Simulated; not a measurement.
**Alloy of Cu2O and Ag2O (4 of 32 Cu sites exchanged), 48 atoms**

Aim: relax the alloy cell and compare the gap by PBEsol and HSE06.

Program: an electronic-structure code, PAW, plane waves. These are calculated values, not measurements.

### Step 1. The system as built

48 atoms (28 Cu, 4 Ag, 16 O); a = 8.561 Å, b = 8.561 Å, c = 8.561 Å, α = 90.00°, β = 90.00°, γ = 90.00°. All atoms were shaken off their sites by about 0.02 Å along each axis.

Plan of the steps: (2) PBEsol cell relaxation at the single k point (¼, ¼, ¼), on 1 × NVIDIA H100 80GB HBM3 with 2 threads of AMD EPYC 7R13; (3) HSE06 single point at the single k point (¼, ¼, ¼), on 1 × NVIDIA H100 80GB HBM3 with 2 threads of AMD EPYC 7R13.

### Step 2. Relaxing cell and atoms with PBEsol

in.yaml reads:

```yaml
crystal:
  lattice:
    - [8.561158, 0.000000, 0.000000]
    - [0.000000, 8.561158, 0.000000]
    - [0.000000, 0.000000, 8.561158]
  atoms:
    - { symbol: Cu, position: [0.121663, 0.123493, 0.125998] }
    - { symbol: Cu, position: [0.127721, 0.625634, 0.123874] }
    - { symbol: Cu, position: [0.624585, 0.122403, 0.121277] }
    - { symbol: Cu, position: [0.623954, 0.128679, 0.622039] }
    - { symbol: Cu, position: [0.626042, 0.623485, 0.125569] }
    - { symbol: Cu, position: [0.624619, 0.622431, 0.626226] }
    - { symbol: Cu, position: [0.371529, 0.371319, 0.124534] }
    - { symbol: Cu, position: [0.374871, 0.372926, 0.625057] }
    - { symbol: Cu, position: [0.373255, 0.877048, 0.123277] }
    - { symbol: Cu, position: [0.374562, 0.872337, 0.626504] }
    - { symbol: Cu, position: [0.875218, 0.375584, 0.119937] }
    - { symbol: Cu, position: [0.870335, 0.876150, 0.124286] }
    - { symbol: Cu, position: [0.872869, 0.874530, 0.628387] }
    - { symbol: Cu, position: [0.377431, 0.127516, 0.379908] }
    - { symbol: Cu, position: [0.375714, 0.128884, 0.875392] }
    - { symbol: Cu, position: [0.373991, 0.627220, 0.372792] }
    - { symbol: Cu, position: [0.875126, 0.124032, 0.371135] }
    - { symbol: Cu, position: [0.877403, 0.122740, 0.876141] }
    - { symbol: Cu, position: [0.874305, 0.624823, 0.371879] }
    - { symbol: Cu, position: [0.871967, 0.627074, 0.871721] }
    - { symbol: Cu, position: [0.125556, 0.376321, 0.376640] }
    - { symbol: Cu, position: [0.121096, 0.376628, 0.876365] }
    - { symbol: Cu, position: [0.122754, 0.876058, 0.375332] }
    - { symbol: Cu, position: [0.126789, 0.872039, 0.874932] }
    - { symbol: Cu, position: [0.628068, 0.378399, 0.374045] }
    - { symbol: Cu, position: [0.625875, 0.375452, 0.871088] }
    - { symbol: Cu, position: [0.625497, 0.873375, 0.375960] }
    - { symbol: Cu, position: [0.626321, 0.872409, 0.874194] }
    - { symbol: Ag, position: [0.121724, 0.124540, 0.630861] }
    - { symbol: Ag, position: [0.121287, 0.623050, 0.623870] }
    - { symbol: Ag, position: [0.876217, 0.375504, 0.621023] }
    - { symbol: Ag, position: [0.375513, 0.621783, 0.877423] }
    - { symbol: O, position: [0.003854, 0.007166, 0.996913] }
    - { symbol: O, position: [0.002201, 0.997801, 0.498704] }
    - { symbol: O, position: [0.994603, 0.499682, 0.999243] }
    - { symbol: O, position: [0.002338, 0.500468, 0.498577] }
    - { symbol: O, position: [0.497248, 0.000388, 0.997289] }
    - { symbol: O, position: [0.501308, 0.003573, 0.502937] }
    - { symbol: O, position: [0.502716, 0.499566, 0.998532] }
    - { symbol: O, position: [0.503188, 0.497724, 0.500454] }
    - { symbol: O, position: [0.245852, 0.250914, 0.250935] }
    - { symbol: O, position: [0.249184, 0.248354, 0.750910] }
    - { symbol: O, position: [0.255164, 0.755054, 0.252345] }
    - { symbol: O, position: [0.250334, 0.753580, 0.751322] }
    - { symbol: O, position: [0.744199, 0.247649, 0.252104] }
    - { symbol: O, position: [0.747518, 0.248366, 0.750391] }
    - { symbol: O, position: [0.752412, 0.751208, 0.247896] }
    - { symbol: O, position: [0.750359, 0.747893, 0.750078] }
  symmetry: { detect: false }
kpoints:
  mp_grid: { grid: [1, 1, 1], shift: [0.25, 0.25, 0.25] }
hamiltonian:
  xc: pbesol
scf:
  occupations: { method: fermi_dirac, width: 0.01 }
relax:
  f_tol: 0.03
  max_steps: 80
  escape_saddle: false
  adjacent_minimum: "off"
  cell: { fix: [shape] }
output:
  forces: true
  eigenvalues: true
  populations: true
```

Started as:

```bash
dft run in.yaml --threads 2 --pin off --max-ram 30400MiB --runs-dir r --events-out ev --progress --plain --backend cuda --devices 0, --max-vram 18GiB
```

The log of the run:

```text
Pseudopotentials: kind: paw
Functional definition: PBEsol
  exchange = pbesol_x
  correlation = pbesol_c
Crystal: 48 atoms, lattice volume = 627.477 Å³
Basis set: ecut = 420 eV, 12197 PW (Γ), exchange–correlation on 120×120×120 points (8 copies of the dense FFT grid, shifted against one another)
Bands: 423, of which v1, the nominal top of the filled ones, is band 352 counted from 1 (351 counted from 0)
Symmetry: 1 space group operations
k-points: 1
Non-local potential: Cu, projectors of the file, l = 0: 3, l = 1: 2, l = 2: 3, l = 3: 1
Non-local potential: Ag, projectors of the file, l = 0: 3, l = 1: 2, l = 2: 2, l = 3: 1
Non-local potential: O, projectors of the file, l = 0: 2, l = 1: 2, l = 2: 1
PAW form: soft (Blöchl's): semilocal exchange-correlation on the pseudo side does not see the compensation charge
PAW frozen core: Cu, regenerated for the run's functional, and the local potential with it (the file was generated under x = pbe(κ = 0.804, μ = 0.2195149727645171), c = pbe(β = 0.06672455060314922))
PAW frozen core: Ag, regenerated for the run's functional, and the local potential with it (the file was generated under x = pbe(κ = 0.804, μ = 0.2195149727645171), c = pbe(β = 0.06672455060314922))
PAW frozen core: O, regenerated for the run's functional, and the local potential with it (the file was generated under x = pbe(κ = 0.804, μ = 0.2195149727645171), c = pbe(β = 0.06672455060314922))
PAW one-centre angular grid: Cu, 590 points (default); XC on 64 Gauss nodes
PAW one-centre angular grid: Ag, 590 points (default); XC on 64 Gauss nodes
PAW one-centre angular grid: O, 110 points (default); XC on 64 Gauss nodes
Initial density: superposition of atomic densities (neutral atoms: chi_scale 0, normalization atom), corrected by the library's trained network
Initial wavefunctions: pseudopotential atomic-orbital guess
Functional: x = pbesol(κ = 0.804, μ = 0.12345679012345678), c = pbesol(β = 0.046)
SCF iter   1: F=—  HF=-223520.748934 eV  |F-HF|=—  |Δ(HF+E_count)|=         —  Δρ=2.04e-2  dr2=1.81e0  ethr=1.77e-3  ⟨swp⟩=6.0  Hψ=1436  notcnv=0  defer=56
preconditioner: auto → Resta (q_TF=auto, 2.781 Å⁻¹)  ε∞=10.9  [insulator: Δε(μ)=0.976 eV  Ē_g=9.977 eV  σ=0.010 eV  W_gap=1.00  n_scr=250 (ndim 8)  ℏωp=31.4 eV  f_vac=0.019  D(μ)=0.00/eV (n_scr^D=0)  ε∞_Penn≈10.9]
SCF iter   2: F=—  HF=-223520.455849 eV  |F-HF|=—  |Δ(HF+E_count)|=   2.93e-1  Δρ=1.05e-2  dr2=3.71e-1  ethr=2.57e-4  ⟨swp⟩=3.0  Hψ=704  notcnv=0  defer=64
SCF iter   3: F=—  HF=-223520.341934 eV  |F-HF|=—  |Δ(HF+E_count)|=   1.14e-1  Δρ=4.59e-3  dr2=9.80e-2  ethr=5.26e-5  ⟨swp⟩=3.0  Hψ=723  notcnv=0  defer=64
SCF iter   4: F=—  HF=-223520.333882 eV  |F-HF|=—  |Δ(HF+E_count)|=   8.05e-3  Δρ=1.66e-3  dr2=1.82e-2  ethr=1.39e-5  ⟨swp⟩=2.0  Hψ=505  notcnv=0  defer=64
SCF iter   5: F=—  HF=-223520.338214 eV  |F-HF|=—  |Δ(HF+E_count)|=   4.33e-3  Δρ=1.13e-3  dr2=5.68e-3  ethr=2.58e-6  ⟨swp⟩=2.0  Hψ=536  notcnv=0  defer=64
SCF iter   6: F=—  HF=-223520.317200 eV  |F-HF|=—  |Δ(HF+E_count)|=   2.10e-2  Δρ=6.34e-4  dr2=1.59e-3  ethr=8.06e-7  ⟨swp⟩=2.0  Hψ=702  notcnv=0  defer=64
SCF iter   7: F=—  HF=-223520.323786 eV  |F-HF|=—  |Δ(HF+E_count)|=   6.59e-3  Δρ=3.77e-4  dr2=7.01e-4  ethr=2.25e-7  ⟨swp⟩=2.0  Hψ=520  notcnv=0  defer=64
SCF iter   8: F=—  HF=-223520.317019 eV  |F-HF|=—  |Δ(HF+E_count)|=   6.77e-3  Δρ=1.18e-4  dr2=7.65e-5  ethr=9.95e-8  ⟨swp⟩=2.0  Hψ=689  notcnv=0  defer=64
SCF iter   9: F=—  HF=-223520.323800 eV  |F-HF|=—  |Δ(HF+E_count)|=   6.78e-3  Δρ=4.22e-5  dr2=1.29e-5  ethr=1.09e-8  ⟨swp⟩=2.0  Hψ=804  notcnv=0  defer=64
SCF iter  10: F=—  HF=-223520.323808 eV  |F-HF|=—  |Δ(HF+E_count)|=   8.77e-6  Δρ=6.54e-5  dr2=2.01e-5  ethr=1.83e-9  ⟨swp⟩=2.0  Hψ=711  notcnv=0  defer=64
SCF iter  11: F=—  HF=-223520.323808 eV  |F-HF|=—  |Δ(HF+E_count)|=   8.65e-7  Δρ=3.02e-5  dr2=4.67e-6  ethr=1.83e-9  ⟨swp⟩=2.0  Hψ=711  notcnv=0  defer=64
SCF iter  12: F=—  HF=-223520.323808 eV  |F-HF|=—  |Δ(HF+E_count)|=   5.17e-8  Δρ=1.03e-5  dr2=4.68e-7  ethr=6.63e-10  ⟨swp⟩=2.0  Hψ=563  notcnv=0  defer=64
SCF iter  13: F=—  HF=-223520.323808 eV  |F-HF|=—  |Δ(HF+E_count)|=   4.37e-9  Δρ=7.00e-6  dr2=2.61e-7  ethr=6.64e-11  ⟨swp⟩=2.0  Hψ=677  notcnv=0  defer=64
SCF iter  14: F=—  HF=-223520.323808 eV  |F-HF|=—  |Δ(HF+E_count)|=   1.22e-8  Δρ=6.64e-6  dr2=2.05e-7  ethr=3.70e-11  ⟨swp⟩=2.0  Hψ=695  notcnv=0  defer=64
SCF iter  15: F=-223520.323807 eV  HF=-223520.323807 eV  |F-HF|=1.03e-7  |Δ(HF+E_count)|=   9.67e-8  Δρ=4.50e-6  dr2=9.97e-8  ethr=1.42e-11  ⟨swp⟩=7.0  Hψ=1658  notcnv=0
SCF 1 converged in 15 iterations: F = -223520.323807 eV  dr2 = 9.97e-8
relax step   1: F+E_penalty+E_count = -223520.32380735 eV  Δ(F+E_penalty+E_count) = +0.000e0 eV  max|allowed force component| = 5.377e0 eV/Å  Δτ_max = 0.0000 Å  P = +1.733 GPa  Ω = 627.477 Å³  fix = [alpha, beta, gamma, b/a, c/a]  reactions: b/a +0.040, c/a -0.002 GPa; alpha -0.172, beta -2.334, gamma -1.772 GPa/rad  (15 SCF iters, dr2 threshold 1.00e-7 eV, accepted)
Crystal: 48 atoms, lattice volume = 631.180 Å³
Basis set: ecut = 420 eV, 12293 PW (Γ), exchange–correlation on 120×120×120 points (8 copies of the dense FFT grid, shifted against one another)
Initial density: handed on by an earlier stage of this run
Initial wavefunctions: those handed on with the density
iter 1 solved again at ethr=8.81e-5 eV; its pass at ethr=3.10e-3 eV (dr2=6.20e-1 eV) is discarded
SCF iter   1: F=—  HF=-223522.650184 eV  |F-HF|=—  |Δ(HF+E_count)|=         —  Δρ=1.44e-2  dr2=6.24e-1  ethr=8.81e-5  ⟨swp⟩=3.0  Hψ=1712  notcnv=0
preconditioner: auto → Resta (q_TF=auto, 2.778 Å⁻¹)  ε∞=10.7  [insulator: Δε(μ)=0.994 eV  Ē_g=10.029 eV  σ=0.010 eV  W_gap=1.00  n_scr=250 (ndim 8)  ℏωp=31.3 eV  f_vac=0.016  D(μ)=0.00/eV (n_scr^D=0)  ε∞_Penn≈10.7]
SCF iter   2: F=—  HF=-223522.551481 eV  |F-HF|=—  |Δ(HF+E_count)|=   9.87e-2  Δρ=7.45e-3  dr2=1.44e-1  ethr=8.81e-5  ⟨swp⟩=2.0  Hψ=727  notcnv=0
[... from here the SCF cycle lines were not kept, up to the last twenty ...]
relax step   2: F+E_penalty+E_count = -223522.51960565 eV  Δ(F+E_penalty+E_count) = -2.196e0 eV  max|allowed force component| = 2.424e0 eV/Å  Δτ_max = 0.1136 Å  P = -0.261 GPa  Ω = 631.180 Å³  energy of the carried Pulay correction = -9.412e-3 eV  fix = [alpha, beta, gamma, b/a, c/a]  reactions: b/a +0.065, c/a +0.056 GPa; alpha +0.037, beta -1.125, gamma -0.717 GPa/rad  (11 SCF iters, dr2 thresho [...]
Crystal: 48 atoms, lattice volume = 624.814 Å³
preconditioner: auto → Resta (q_TF=auto, 2.783 Å⁻¹)  ε∞=10.7  [insulator: Δε(μ)=0.967 eV  Ē_g=10.083 eV  σ=0.010 eV  W_gap=1.00  n_scr=250 (ndim 8)  ℏωp=31.4 eV  f_vac=0.016  D(μ)=0.00/eV (n_scr^D=0)  ε∞_Penn≈10.7]
relax step   3: F+E_penalty+E_count = -223523.55470946 eV  Δ(F+E_penalty+E_count) = -1.035e0 eV  max|allowed force component| = 2.501e-1 eV/Å  Δτ_max = 0.1497 Å  P = +0.783 GPa  Ω = 624.814 Å³  energy of the carried Pulay correction = +6.801e-3 eV  fix = [alpha, beta, gamma, b/a, c/a]  reactions: b/a +0.041, c/a +0.018 GPa; alpha +0.282, beta -0.037, gamma +0.048 GPa/rad  (13 SCF iters, dr2 thresh [...]
[... 2 lines left out ...]
relax step   4: F+E_penalty+E_count = -223523.58989402 eV  Δ(F+E_penalty+E_count) = -3.518e-2 eV  max|allowed force component| = 3.795e-2 eV/Å  Δτ_max = 0.0734 Å  P = -0.265 GPa  Ω = 630.432 Å³  energy of the carried Pulay correction = -7.516e-3 eV  fix = [alpha, beta, gamma, b/a, c/a]  reactions: b/a +0.023, c/a +0.012 GPa; alpha +0.288, beta +0.109, gamma +0.183 GPa/rad  (10 SCF iters, dr2 thres [...]
[... 9 lines left out ...]
relax step   5: F+E_penalty+E_count = -223523.59554467 eV  Δ(F+E_penalty+E_count) = -5.651e-3 eV  max|allowed force component| = 5.931e-3 eV/Å  Δτ_max = 0.0144 Å  P = +0.002 GPa  Ω = 629.107 Å³  energy of the carried Pulay correction = -4.150e-3 eV  fix = [alpha, beta, gamma, b/a, c/a]  reactions: b/a +0.019, c/a +0.018 GPa; alpha +0.289, beta +0.124, gamma +0.193 GPa/rad  (11 SCF iters, dr2 thres [...]
Initial wavefunctions: pseudopotential atomic-orbital guess (no wavefunctions were taken with the density)
iter 1 solved again at ethr=7.84e-8 eV; its pass at ethr=3.10e-3 eV (dr2=5.52e-4 eV) is discarded
SCF iter   1: F=—  HF=-223523.597618 eV  |F-HF|=—  |Δ(HF+E_count)|=         —  Δρ=1.59e-4  dr2=4.66e-6  ethr=7.84e-8  ⟨swp⟩=4.0  Hψ=2492  notcnv=0
preconditioner: auto → Resta (q_TF=auto, 2.780 Å⁻¹)  ε∞=10.7  [insulator: Δε(μ)=0.957 eV  Ē_g=10.064 eV  σ=0.010 eV  W_gap=1.00  n_scr=250 (ndim 8)  ℏωp=31.3 eV  f_vac=0.017  D(μ)=0.00/eV (n_scr^D=0)  ε∞_Penn≈10.7]
SCF iter   2: F=—  HF=-223523.605114 eV  |F-HF|=—  |Δ(HF+E_count)|=   7.50e-3  Δρ=8.09e-5  dr2=1.44e-6  ethr=6.61e-10  ⟨swp⟩=2.0  Hψ=659  notcnv=0
SCF iter   3: F=—  HF=-223523.605205 eV  |F-HF|=—  |Δ(HF+E_count)|=   9.06e-5  Δρ=2.15e-5  dr2=1.03e-6  ethr=2.05e-10  ⟨swp⟩=2.0  Hψ=752  notcnv=0
SCF iter   4: F=—  HF=-223523.605207 eV  |F-HF|=—  |Δ(HF+E_count)|=   2.04e-6  Δρ=7.21e-6  dr2=1.63e-7  ethr=1.47e-10  ⟨swp⟩=2.0  Hψ=766  notcnv=0
SCF iter   5: F=—  HF=-223523.605207 eV  |F-HF|=—  |Δ(HF+E_count)|=   1.35e-7  Δρ=1.54e-6  dr2=9.29e-9  ethr=2.31e-11  ⟨swp⟩=2.0  Hψ=752  notcnv=0
SCF iter   6: F=—  HF=-223523.605207 eV  |F-HF|=—  |Δ(HF+E_count)|=   1.45e-8  Δρ=7.74e-7  dr2=7.44e-10  ethr=1.32e-12  ⟨swp⟩=2.0  Hψ=559  notcnv=0
SCF iter   7: F=—  HF=-223523.605207 eV  |F-HF|=—  |Δ(HF+E_count)|=   5.76e-9  Δρ=6.43e-7  dr2=1.68e-9  ethr=1.00e-12  ⟨swp⟩=4.0  Hψ=1132  notcnv=0
SCF iter   8: F=—  HF=-223523.605207 eV  |F-HF|=—  |Δ(HF+E_count)|=  2.91e-11  Δρ=5.11e-7  dr2=1.12e-9  ethr=1.00e-12  ⟨swp⟩=2.0  Hψ=444  notcnv=0
SCF iter   9: F=-223523.605207 eV  HF=-223523.605207 eV  |F-HF|=5.82e-11  |Δ(HF+E_count)|=  1.46e-10  Δρ=1.28e-7  dr2=7.61e-11  ethr=1.00e-12  ⟨swp⟩=2.0  Hψ=1195  notcnv=0
SCF 6 converged in 9 iterations: F = -223523.605207 eV  dr2 = 7.61e-11
relax step   6: F+E_penalty+E_count = -223523.60520715 eV  Δ(F+E_penalty+E_count) = -9.662e-3 eV  max|allowed force component| = 5.973e-3 eV/Å  Δτ_max = 0.0000 Å  P = -0.001 GPa  Ω = 629.107 Å³  fix = [alpha, beta, gamma, b/a, c/a]  reactions: b/a +0.019, c/a +0.017 GPa; alpha +0.287, beta +0.121, gamma +0.189 GPa/rad  stress off target by 1.49e-3 GPa on what of the cell is left free  SCF on the b [...]
SCF converged after 9 iterations
Free energy (F): -223523.605207 eV
Harris-Foulkes:  -223523.605207 eV  (|F-HF|=5.82e-11)
Internal energy: -223523.605207 eV  (E = F + TS)
E sigma→0 (E₀):  -223523.605207 eV
Fermi energy:    11.657885 eV
--- Per-component energies (eV) ---
  E_band       = -13952.992018
  E_kinetic    = 13267.553859
  E_local      = -149766.423468  (includes V_loc(G=0)·N_el)
  E_nonlocal   = 12211.459564
  E_hartree    = 65439.010892
  E_xc         = -4337.118611
  E_vxc        = -5590.622892  (∫ρ·V_xc dr)
  E_paw        = -63402.113034  (= ΣΔE_a)
  E_vpaw       = -14953.028700  (= ΣTr[D̂ρ^β])
  E_aug_tail   = 0.045679  (compensation charges beyond the density's cutoff)
  E_ewald      = -96943.649313
  E_core_change = 7.629224  (= ΣΔE_core)
  E_smearing   = -0.000000  (= −TS)
  E_closure    = 0.000000  (closes the sum)
  Σ components = -223523.605207   (vs F -223523.605207, Δ=0.00e0)
--- Forces (eV/Å), atoms counted from 1 ---
  atom   1  Cu     0.00053253     0.00212893    -0.00180689
  atom   2  Cu    -0.00012087     0.00069963    -0.00129258
  atom   3  Cu     0.00049364     0.00151305    -0.00021778
  atom   4  Cu    -0.00055449     0.00179387     0.00308361
  atom   5  Cu    -0.00091642    -0.00195053    -0.00369253
  atom   6  Cu    -0.00034744    -0.00097904     0.00125121
  atom   7  Cu    -0.00184090    -0.00114580     0.00281747
  atom   8  Cu    -0.00259389     0.00269982    -0.00189226
  atom   9  Cu    -0.00157759     0.00245035     0.00411804
  atom  10  Cu     0.00008190     0.00046201    -0.00237396
  atom  11  Cu    -0.00077057     0.00149334    -0.00186889
  atom  12  Cu     0.00163363    -0.00088780     0.00142261
  atom  13  Cu     0.00149900     0.00039462    -0.00084142
  atom  14  Cu     0.00207225    -0.00032827     0.00054712
  atom  15  Cu    -0.00239414    -0.00181240    -0.00078917
  atom  16  Cu     0.00147488     0.00134672    -0.00122260
  atom  17  Cu    -0.00005679    -0.00077934     0.00067361
  atom  18  Cu    -0.00047969     0.00013206     0.00006757
  atom  19  Cu    -0.00044143     0.00100798     0.00044355
  atom  20  Cu    -0.00006502     0.00128393    -0.00080647
  atom  21  Cu     0.00161544     0.00071793    -0.00054486
  atom  22  Cu     0.00096402     0.00148110    -0.00410431
  atom  23  Cu     0.00077812     0.00128743    -0.00092089
  atom  24  Cu    -0.00169172     0.00029949     0.00118865
  atom  25  Cu    -0.00331567     0.00208798    -0.00013988
  atom  26  Cu     0.00263608    -0.00216487    -0.00244409
  atom  27  Cu     0.00036136    -0.00045515    -0.00148150
  atom  28  Cu    -0.00002682     0.00092404    -0.00047568
  atom  29  Ag     0.00195532     0.00366804     0.00071137
  atom  30  Ag     0.00371305    -0.00201354     0.00558695
  atom  31  Ag     0.00029345     0.00205494    -0.00277306
  atom  32  Ag    -0.00020566     0.00323343    -0.00367366
  atom  33  O     -0.00231959    -0.00183109    -0.00004562
  atom  34  O     -0.00316912    -0.00273691    -0.00157853
  atom  35  O     -0.00050024    -0.00371259     0.00042886
  atom  36  O     -0.00365076    -0.00015353    -0.00348536
  atom  37  O      0.00270868    -0.00444198     0.00342655
  atom  38  O      0.00226151     0.00119035     0.00121427
  atom  39  O     -0.00082077     0.00105802     0.00467223
  atom  40  O      0.00034539    -0.00177448     0.00201510
  atom  41  O     -0.00315296    -0.00382483     0.00238749
  atom  42  O      0.00506614    -0.00541659     0.00508452
  atom  43  O      0.00144333    -0.00249847    -0.00183238
  atom  44  O      0.00054601     0.00210499    -0.00066816
  atom  45  O      0.00230099    -0.00266819     0.00156521
  atom  46  O      0.00077702     0.00263229    -0.00020609
  atom  47  O     -0.00597260     0.00066354    -0.00254697
  atom  48  O      0.00143118     0.00076537     0.00101928
  max |Σ_I F_I| component: 3.11e-7 eV/Å
--- Stress (GPa, compression-positive) ---
       -0.037903      -0.189013      -0.120998
       -0.189013       0.017642      -0.287387
       -0.120998      -0.287387       0.015780
  P = ⅓ Tr σ = -0.0015 GPa (-0.015 kbar)
--- Band table (eV) ---
  k-point 0: bands = [... 340 lower levels ..., "10.6300", "10.6549", "10.6690", "10.7454", "10.7670", "10.7895", "10.8398", "10.8619", "10.8683", "10.8914", "10.9307", "11.1793", "12.1365", "12.8601", "12.9713", "13.0696", "13.1587", "13.2028", "13.2786", "13.5224", "13.5634", "13.7253", "13.8250", "13.8960", ... 59 higher levels ...]
--- Relaxed structure (5 steps of the walk, 5 accepted, 1 SCFs on fresh bases) ---
  F+E_penalty+E_count = -223523.60520715 eV   max|allowed force component| = 5.973e-3 eV/Å   (the final SCF, on the basis selected at the relaxed cell)
  cell:  # Å, volume = 629.1067 Å³
    - [8.568565015550703, 4.771275540880106e-111, 1.3250421188878802e-142]
    - [4.771275540880106e-111, 8.568565015550703, 1.364223847535186e-144]
    - [1.3250421188878802e-142, 1.364223847535186e-144, 8.568565015550703]
  atoms:
    - { symbol: Cu, position: [0.12492271490005219, 0.12111906807004241, 0.12888322592848933] }
    - { symbol: Cu, position: [0.1232009505857754, 0.6251176012151655, 0.12098822766372307] }
[... 46 atoms left out; the next input holds them all, rounded ...]
--- Löwdin populations: 48 sites ---
  site symbol       q [e]
     0     Cu     18.4349
     1     Cu     18.4374
     2     Cu     18.4429
     3     Cu     18.4319
     4     Cu     18.4290
     5     Cu     18.4344
     6     Cu     18.4433
     7     Cu     18.4386
     8     Cu     18.4465
     9     Cu     18.4327
    10     Cu     18.4521
    11     Cu     18.4462
    12     Cu     18.4441
    13     Cu     18.4387
    14     Cu     18.4487
    15     Cu     18.4466
    16     Cu     18.4438
    17     Cu     18.4356
    18     Cu     18.4409
    19     Cu     18.4435
    20     Cu     18.4326
    21     Cu     18.4358
    22     Cu     18.4442
    23     Cu     18.4323
    24     Cu     18.4493
    25     Cu     18.4379
    26     Cu     18.4455
    27     Cu     18.4485
    28     Ag     18.4988
    29     Ag     18.4855
    30     Ag     18.4917
    31     Ag     18.4970
    32      O      6.9146
    33      O      6.9138
    34      O      6.9154
    35      O      6.9059
    36      O      6.9155
    37      O      6.9140
    38      O      6.9116
    39      O      6.9156
    40      O      6.9142
    41      O      6.9133
    42      O      6.9159
    43      O      6.9075
    44      O      6.9154
    45      O      6.9107
    46      O      6.9138
    47      O      6.9157
  spilling = 0.004370 (of n_electrons = 704.000000)
```

Wall time 19 s (1 × NVIDIA H100 80GB HBM3 with 2 threads of AMD EPYC 7R13, shared host); peak host memory 1.3 GiB.

Step by step (solves on a freshly chosen basis count as rows, and their energies jump a little):

```
accepted step  energy change (eV)  largest force component (eV/Å)  SCF cycles  pressure (GPa)
            1               0.000                           5.377          15            1.73
            2              -2.196                           2.424          11           -0.26
            3              -3.231                           0.250          13            0.78
            4              -3.266                           0.038          10           -0.27
            5              -3.272                           0.006          11            0.00
            6              -3.281                           0.006           9            0.00
```

Largest shifts, less the median shift:

```csv
atom,shift (Å),dx,dy,dz
O42,0.309,0.167,0.199,0.168
O44,0.300,0.024,0.299,0.011
O36,0.296,-0.059,-0.012,-0.290
Cu26,0.273,0.005,-0.161,0.220
O39,0.270,0.086,-0.150,0.207
O34,0.245,-0.165,-0.113,-0.141
Cu24,0.234,0.005,0.232,0.027
O46,0.231,-0.100,-0.151,0.143
```

|  | before | after | change |
| --- | --- | --- | --- |
| a (Å) | 8.561 | 8.569 | +0.09 % |
| b (Å) | 8.561 | 8.569 | +0.09 % |
| c (Å) | 8.561 | 8.569 | +0.09 % |
| volume (Å³/atom) | 13.072 | 13.106 | +0.26 % |

Bond lengths by pair after relaxation (within a distance cut, which drops stretched bonds):

```csv
pair,count,mean (Å),spread (Å),least,most
Ag–O,8,2.083,0.028,2.055,2.131
Cu–O,56,1.826,0.016,1.794,1.852
```

At the single k point (¼, ¼, ¼) the filled levels end at 11.179 eV and the empty ones begin at 12.136 eV, a spacing of 0.96 eV.

(Continued in part 2 of 2.)
